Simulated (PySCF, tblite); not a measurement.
**C2H10B2BrN3: geometry, infrared bands and NMR shifts**

Wanted: the infrared bands and NMR shifts of C2H10B2BrN3 (`CNB(N)N(C)BBr`), by calculation.

The runs use tblite 0.8.0 and PySCF 2.14.0, with density-fitted response routines of our own; the level of theory stands in each step. All values are computed, except where a source is named. Atoms are numbered from 0 throughout.

### Step 1. The starting structure

18 atoms, charge 0, multiplicity 1; geometry from: force field or distance geometry start.

Bonds of the start (Å): C0–N1 1.45, N1–B2 1.53, B2–N3 1.52, B2–N4 1.50, N4–C5 1.43, N4–B6 1.49, B6–Br7 2.01, C0–H8 1.11, C0–H9 1.10, C0–H10 1.10, N1–H11 1.07, N3–H12 1.04, N3–H13 1.06, C5–H14 1.09, C5–H15 1.12, C5–H16 1.12, B6–H17 1.20.

### Step 2. Relaxing the molecule with GFN2-xTB

What the job is given:

```
{"job": {"kind": "relax", "xc": "GFN2-xTB", "basis": "xTB"}, "charge": 0, "multiplicity": 1}
C      2.164900     0.344400    -0.954600
N      1.461300    -0.767200    -0.337300
B      0.288200    -0.257100     0.493300
N      0.132300    -0.792500     1.903800
N     -0.948400     0.304100    -0.148100
C     -1.763900    -0.622300    -0.878800
B     -1.675300     1.361800     0.605500
Br    -1.400500     3.257400    -0.011600
H      1.435900     0.929300    -1.545400
H      2.917300    -0.079200    -1.630400
H      2.661400     0.979600    -0.201100
H      2.098700    -1.289400     0.340800
H      0.691900    -0.192500     2.545600
H      0.519700    -1.781500     1.866200
H     -1.467700    -1.666200    -0.781000
H     -2.842400    -0.518100    -0.607600
H     -1.643900    -0.365400    -1.958600
H     -2.638300     1.161200     1.287600
```

Launch:

```sh
$ OMP_NUM_THREADS=1 python probes_run.py task.json out
```

The driver reads the jobs from task.json and runs them one after another.

Log:

```text
step      E/eV     max force
  0    -673.33509    3.329
  1    -673.79813    1.942
  2    -674.04281    1.037
  3    -674.11275    0.637
  4    -674.15503    0.608
  5    -674.18610    0.542
  6    -674.23875    0.722
  7    -674.29458    0.741
  8    -674.35240    0.591
  9    -674.40647    0.680
 10    -674.47068    0.687
 11    -674.54200    0.772
 12    -674.62299    0.938
 13    -674.71280    1.017
 14    -674.80954    0.888
 15    -674.92531    0.837
 16    -675.09221    1.144
 17    -675.27779    1.501
 18    -675.12039    3.008
 19    -675.45172    1.744
 20    -675.51023    0.968
 21    -675.59672    0.566
 22    -675.66140    0.845
 23    -675.73363    0.988
 24    -675.84655    0.694
 25    -675.89098    0.606
 26    -675.95852    0.527
 27    -675.97100    1.484
 28    -676.01313    0.399
 29    -676.02723    0.279
 30    -676.04535    0.231
 31    -676.05418    0.239
 32    -676.06487    0.219
 33    -676.07242    0.207
 34    -676.08057    0.213
 35    -676.08831    0.254
 36    -676.09588    0.213
 37    -676.10119    0.175
 38    -676.10566    0.191
 39    -676.10951    0.207
 40    -676.11399    0.168
 41    -676.11763    0.127
 42    -676.12099    0.147
 43    -676.12435    0.131
 44    -676.12833    0.260
 45    -676.13214    0.214
 46    -676.13592    0.166
 47    -676.13960    0.141
 48    -676.14336    0.155
 49    -676.14618    0.158
 50    -676.14778    0.138
 51    -676.14909    0.113
 52    -676.15074    0.109
 53    -676.15242    0.098
 54    -676.15353    0.093
 55    -676.15411    0.051
 56    -676.15459    0.051
 57    -676.15530    0.083
 58    -676.15625    0.092
 59    -676.15720    0.092
 60    -676.15809    0.068
 61    -676.15904    0.072
 62    -676.15994    0.063
 63    -676.16053    0.039
 64    -676.16083    0.036
 65    -676.16104    0.036
 66    -676.16129    0.042
 67    -676.16162    0.052
 68    -676.16200    0.046
 69    -676.16240    0.050
 70    -676.16290    0.053
 71    -676.16356    0.062
 72    -676.16435    0.066
 73    -676.16526    0.074
 74    -676.16630    0.078
 75    -676.16750    0.101
 76    -676.16882    0.107
 77    -676.17028    0.095
 78    -676.17104    0.170
 79    -676.17322    0.095
 80    -676.17533    0.100
 81    -676.17740    0.217
 82    -676.17962    0.118
 83    -676.18109    0.089
 84    -676.18197    0.238
 85    -676.18429    0.067
 86    -676.18510    0.065
 87    -676.18683    0.091
 88    -676.18736    0.063
 89    -676.18843    0.045
 90    -676.18902    0.058
 91    -676.18970    0.063
 92    -676.19040    0.073
 93    -676.19163    0.085
 94    -676.19333    0.109
 95    -676.19279    0.252
 96    -676.19646    0.073
 97    -676.19741    0.072
 98    -676.19850    0.060
 99    -676.19897    0.045
100    -676.19985    0.049
101    -676.20002    0.032
102    -676.20010    0.031
103    -676.20019    0.019
104    -676.20026    0.018
105    -676.20036    0.018
106    -676.20043    0.019
107    -676.20047    0.016
108    -676.20051    0.014
109    -676.20057    0.014
110    -676.20063    0.014
111    -676.20068    0.013
112    -676.20073    0.012
113    -676.20077    0.013
114    -676.20081    0.012
115    -676.20083    0.009
```

Along the way: (not every step is listed)

```
step  energy from step 0 (eV)  largest force (eV/Å)
   0                   0.0000                3.3293
   1                  -0.4630                1.9418
   2                  -0.7077                1.0374
   3                  -0.7777                0.6373
   4                  -0.8199                0.6080
   5                  -0.8510                0.5416
   6                  -0.9037                0.7217
   7                  -0.9595                0.7407
   8                  -1.0173                0.5912
  18                  -1.7853                3.0081
  28                  -2.6780                0.3993
  38                  -2.7706                0.1912
  48                  -2.8083                0.1548
  58                  -2.8212                0.0922
  68                  -2.8269                0.0462
  78                  -2.8359                0.1696
  88                  -2.8523                0.0630
  98                  -2.8634                0.0604
 108                  -2.8654                0.0144
 110                  -2.8655                0.0145
 111                  -2.8656                0.0128
 112                  -2.8656                0.0124
 113                  -2.8657                0.0131
 114                  -2.8657                0.0120
 115                  -2.8657                0.0095
```

Close pairs (by a distance rule), those that changed most:

```
  bond  before (Å)  after (Å)  change (Å)
 N1–B2       1.525      1.399      -0.126
 N4–B6       1.488      1.372      -0.116
B6–Br7       2.012      1.896      -0.116
 B2–N3       1.517      1.402      -0.114
N3–H13       1.063      1.004      -0.059
N1–H11       1.067      1.008      -0.059
N3–H12       1.042      1.004      -0.038
C5–H15       1.117      1.090      -0.027
```

The final coordinates are the input of the step that follows.

### Step 3. Harmonic vibrations with GFN2-xTB

What the job is given:

```
{"job": {"kind": "ir", "xc": "GFN2-xTB", "basis": "xTB"}, "charge": 0, "multiplicity": 1}
C      1.781839     0.484014    -1.220141
N      1.530342    -0.227840     0.011376
B      0.315504    -0.369534     0.690138
N      0.226686    -1.056584     1.909595
N     -0.942912     0.171524     0.082964
C     -1.646852    -0.768742    -0.769182
B     -1.382192     1.450457     0.314880
Br    -0.361452     2.569773     1.455679
H      0.845029     0.878521    -1.609568
H      2.220908    -0.179540    -1.972316
H      2.465584     1.322278    -1.055896
H      2.373842    -0.584389     0.432603
H     -0.621482    -1.113546     2.442967
H      1.026244    -1.401259     2.408751
H     -1.948227    -1.647517    -0.193619
H     -2.534834    -0.302741    -1.195510
H     -0.994919    -1.102970    -1.579887
H     -2.361868     1.884415    -0.164491
```

Log:

```text
mode    cm-1     km/mol
  1       9.6      1.42
  2      84.6      2.90
  3     124.3      0.41
  4     132.3      1.00
  5     139.3      0.82
  6     157.6      0.31
  7     172.5      4.95
  8     221.4      0.52
  9     268.4      1.26
 10     312.4      3.36
 11     386.5      4.47
 12     429.5    136.17
 13     456.7     43.59
 14     509.5     16.16
 15     567.6     20.10
 16     588.4    160.24
 17     641.0     12.16
 18     729.5     85.77
 19     747.8      4.85
 20     816.5     11.58
 21    1025.0     20.99
 22    1053.3     51.60
 23    1076.2     62.31
 24    1110.9      3.62
 25    1115.7      2.79
 26    1117.6     33.22
 27    1161.3     63.57
 28    1279.0    171.34
 29    1300.9     73.28
 30    1407.5     68.79
 31    1417.5     21.45
 32    1458.4    207.47
 33    1469.9    199.02
 34    1478.3      0.15
 35    1486.5     19.30
 36    1502.5     49.68
 37    1504.2     73.81
 38    1536.6    228.52
 39    2606.5    134.27
 40    2925.6     59.85
 41    2949.1     36.25
 42    2952.7     50.89
 43    2970.7     49.29
 44    3004.8     34.58
 45    3026.1     22.93
 46    3463.0      4.32
 47    3524.2      4.37
 48    3562.7      1.34
```

The strongest bands and the atoms that carry them (share of the mass-weighted mode):

```
cm⁻¹  km/mol                                 atoms
 430   136.2                     H12 79 %, N3 12 %
 588   160.2                     H11 79 %, N1 13 %
 730    85.8                     H17 69 %, B6 27 %
1279   171.3                               B2 52 %
1458   207.5  N4 38 %, B6 28 %, H16 12 %, H14 11 %
1470   199.0   B2 23 %, N1 23 %, H9 15 %, H10 13 %
1537   228.5           H13 36 %, H12 34 %, N3 17 %
2606   134.3                              H17 92 %
```

### Step 4. Shielding tensors: PBE0/pcSseg-1

Same as in step 3 but for these lines:

```diff
@@ -1,2 +1,2 @@
-{"job": {"kind": "ir", "xc": "GFN2-xTB", "basis": "xTB"}, "charge": 0, "multiplicity": 1}
+{"job": {"kind": "nmr", "xc": "PBE0", "basis": "pcSseg-1"}, "charge": 0, "multiplicity": 1}
 C      1.781839     0.484014    -1.220141
```

With the program's defaults for keys left out, this is: GIAO PBE0/pcSseg-1 NMR shielding, non-relativistic, gas phase.

Log:

```text
coarse grid: 68136 points
cycle   1  E = -2869.4911724009  dE = -2.579e-01  |g| = 8.471e-01  |ddm| = 3.730e+00
cycle   2  E = -2869.4680052367  dE =  2.317e-02  |g| = 7.146e-01  |ddm| = 8.858e-01
cycle   3  E = -2869.5507498457  dE = -8.274e-02  |g| = 2.204e-01  |ddm| = 6.451e-01
cycle   4  E = -2869.5607613914  dE = -1.001e-02  |g| = 5.636e-02  |ddm| = 1.848e-01
cycle   5  E = -2869.5613377134  dE = -5.763e-04  |g| = 1.607e-02  |ddm| = 4.159e-02
cycle   6  E = -2869.5613873399  dE = -4.963e-05  |g| = 2.193e-03  |ddm| = 1.040e-02
cycle   7  E = -2869.5613881362  dE = -7.963e-07  |g| = 7.864e-04  |ddm| = 2.286e-03
final grid: 144608 points
cycle   8  E = -2869.5613783297  dE = -2.370e-08  |g| = 9.574e-04  |ddm| = 2.403e-03
cycle   9  E = -2869.5613781749  dE =  1.548e-07  |g| = 1.288e-03  |ddm| = 1.918e-03
cycle  10  E = -2869.5613785402  dE = -3.653e-07  |g| = 1.607e-04  |ddm| = 1.072e-03
cycle  11  E = -2869.5613785456  dE = -5.340e-09  |g| = 1.724e-05  |ddm| = 1.067e-04
cycle  12  E = -2869.5613785456  dE = -4.638e-11  |g| = 4.763e-06  |ddm| = 1.783e-05
converged SCF energy = -2869.5613785456

GIAO shielding tensors (ppm)
atom      isotropic    diamagn.    paramagn.     s11        s22        s33       span
  0 C      155.856     244.998     -89.142    132.795    148.047    186.727     53.932
  1 N      198.078     322.164    -124.086    145.929    208.065    240.240     94.311
  2 B       76.167     197.396    -121.229     46.686     78.945    102.872     56.186
  3 N      206.405     317.548    -111.142    167.128    203.558    248.530     81.401
  4 N      122.879     327.162    -204.283     -7.243    165.231    210.648    217.891
  5 C      146.402     244.202     -97.800    125.923    127.591    185.692     59.769
  6 B       64.999     194.826    -129.827     33.544     64.017     97.434     63.890
  7 Br    2447.486    3126.384    -678.898   2008.784   2639.380   2694.293    685.509
  8 H       28.724      31.374      -2.650     24.818     29.780     31.575      6.758
  9 H       28.975      28.711       0.264     23.780     26.508     36.638     12.859
 10 H       28.891      28.756       0.135     24.130     26.752     35.789     11.659
 11 H       29.844      33.262      -3.418     21.659     30.069     37.805     16.147
 12 H       29.689      31.958      -2.268     23.950     27.376     37.742     13.792
 13 H       29.741      31.639      -1.897     23.775     26.579     38.870     15.095
 14 H       28.675      28.985      -0.310     23.681     27.002     35.343     11.661
 15 H       28.358      28.983      -0.625     24.415     26.837     33.823      9.408
 16 H       28.792      30.135      -1.342     23.707     27.660     35.009     11.303
 17 H       26.280      30.192      -3.913     23.009     26.002     29.828      6.819
```

Wall time 85 s (1 thread of Arm Neoverse N1, shared host); peak memory 0.94 GiB.

The references, computed at this level on geometries of the same kind, shield at (ppm): ¹H TMS 31.72, ¹³C TMS 186.9, ¹⁵N NH3 267.7, ¹¹B BF3·OEt2 100.1, ⁷⁹Br HBr 2622. Their shielding less the atom's gives the shift. The references are single molecules in the gas phase, so shifts against H2O, NH3, PH3, H3PO4 or CFCl3 are not on the usual liquid scales and can be off by tens of ppm. Atoms listed in one row are averaged.

```
        atoms                              environment  σ (ppm)  δ (ppm)  δ scaled to CDCl3
           C5                methyl carbon bonded to N    146.4     40.5               37.6
           C0                methyl carbon bonded to N    155.9     31.1               28.4
          H17      hydrogen on a boron bonded to Br, N    26.28     5.44                  –
H14, H15, H16  hydrogen on a methyl carbon bonded to N    28.61     3.11               3.04
  H8, H9, H10  hydrogen on a methyl carbon bonded to N    28.86     2.85               2.80
     H12, H13       hydrogen on a nitrogen bonded to B    29.72     2.00                  –
          H11    hydrogen on a nitrogen bonded to C, B    29.84     1.87                  –
           N4                nitrogen bonded to C, 2 B    122.9    144.9                  –
           N1               nitrogen bonded to C, B, H    198.1     69.7                  –
           N3                nitrogen bonded to B, 2 H    206.4     61.3                  –
           B6                 boron bonded to Br, N, H     65.0     35.1                  –
           B2                      boron bonded to 3 N     76.2     23.9                  –
          Br7                      bromine bonded to B     2447      175                  –
```

The scaled column applies a straight-line fit of computed shieldings to shifts measured in CDCl3, with any fitted terms for Cl, Br or S neighbours (root-mean-square error 0.16 ppm for H, 1.9 ppm for C).

The run also stored atomic charges by several schemes (e):

```
atoms  Mulliken    IAO  Hirshfeld  ESP fit
   C0     -0.10  -0.29      -0.07    -0.27
   N1     -0.55  -0.42      -0.19    -0.42
   B2      0.61   0.35       0.19     0.25
   N3     -0.47  -0.60      -0.27    -0.98
   N4     -0.68  -0.32      -0.17     0.32
   C5     -0.06  -0.29      -0.06    -0.43
   B6      0.30  -0.01       0.09    -0.17
  Br7     -0.31  -0.07      -0.09    -0.13
```

Mayer bond orders: C0–N1 0.98, N1–B2 1.19, B2–N3 1.23, B2–N4 0.84, N4–C5 0.95, N4–B6 1.36, B6–Br7 1.02.

The fields below are evaluated on a grid from the run's orbitals.

Frontier orbitals at PBE0/pcSseg-1, with the share of their density that lies nearest to each atom:

```
orbital  energy (eV)                     lies on
   HOMO        -6.62            N1 44 %; N3 27 %
   LUMO         0.42  B6 44 %; H17 17 %; N4 15 %
```

ELF in a plane through or near 9 of the atoms.

Ten even steps from '0' (0.00) to '9' (1.00):
```
0000000000000000000000000000
0000000000000000000000000000
0000000000000000000000000000
0000000000000000000000000000
0000000000000000000000000000
0000000003897000000000000000
0000001127999100000221000000
0000014537998002101453000000
0000025523650157652221000000
0000002369741375265100000000
0000000363376279775100000000
0000018998682924433100000000
0000039996114885100000000000
0000003540015345886100000000
0000000000689848999500000000
0000000001999954898200000000
0000000000588510110000000000
0000000000000000000000000000
0000000000000000000000000000
0000000000000000000000000000
```
The map spans 10.5 Å across and 11.0 Å up, centred on the molecule. Atoms in the plane (x, y in Å): C0 (-2.0, 1.0), N1 (-1.5, -0.4), B2 (-0.2, -0.8), N3 (0.1, -2.2), N4 (0.9, 0.2), H8 (-1.1, 1.7), H11 (-2.2, -1.0), H12 (1.1, -2.5), H13 (-0.5, -2.9).

On the surface of density 0.002 e/bohr³ the electrostatic potential runs from -1.02 V near N3 to 1.62 V near H13.

### Step 5. Results

| quantity | value |
| --- | --- |
| strongest single infrared mode (GFN2-xTB) | 1537 cm⁻¹, 229 km/mol |
| zero-point energy (GFN2-xTB) | 88.6 kcal/mol |
| ¹³C shifts against TMS (PBE0/pcSseg-1) | 40.5, 31.1 ppm |
| ¹H shifts against TMS (PBE0/pcSseg-1, means over atoms taken as alike) | 5.44, 3.11, 2.85, 2.00, 1.87 ppm |
| ¹⁵N shifts against NH3 (PBE0/pcSseg-1) | 144.9, 69.7, 61.3 ppm |
| ¹¹B shifts against BF3·OEt2 (PBE0/pcSseg-1) | 35.1, 23.9 ppm |
| ⁷⁹Br shifts against HBr (PBE0/pcSseg-1) | 175 ppm |
| surface potential, least and greatest | -1.02 V and 1.62 V |

**Reading.** Over 115 steps the energy fell by 2.866 eV; of the close pairs, N1–B2 changed most, 1.525 to 1.399 Å. All 48 modes are real, so the xTB geometry is a minimum. The strongest single mode, at 1537 cm⁻¹, is carried by H13, H12, N3. Unscaled tight-binding wavenumbers are off by several per cent, some by more. Its intensities can rank the bands wrongly. At PBE0/pcSseg-1: The largest span, 686 ppm, is at Br7, where the paramagnetic term is -679 ppm. Spin-orbit coupling is left out, which matters for shieldings and couplings at and beside the heavy atoms.
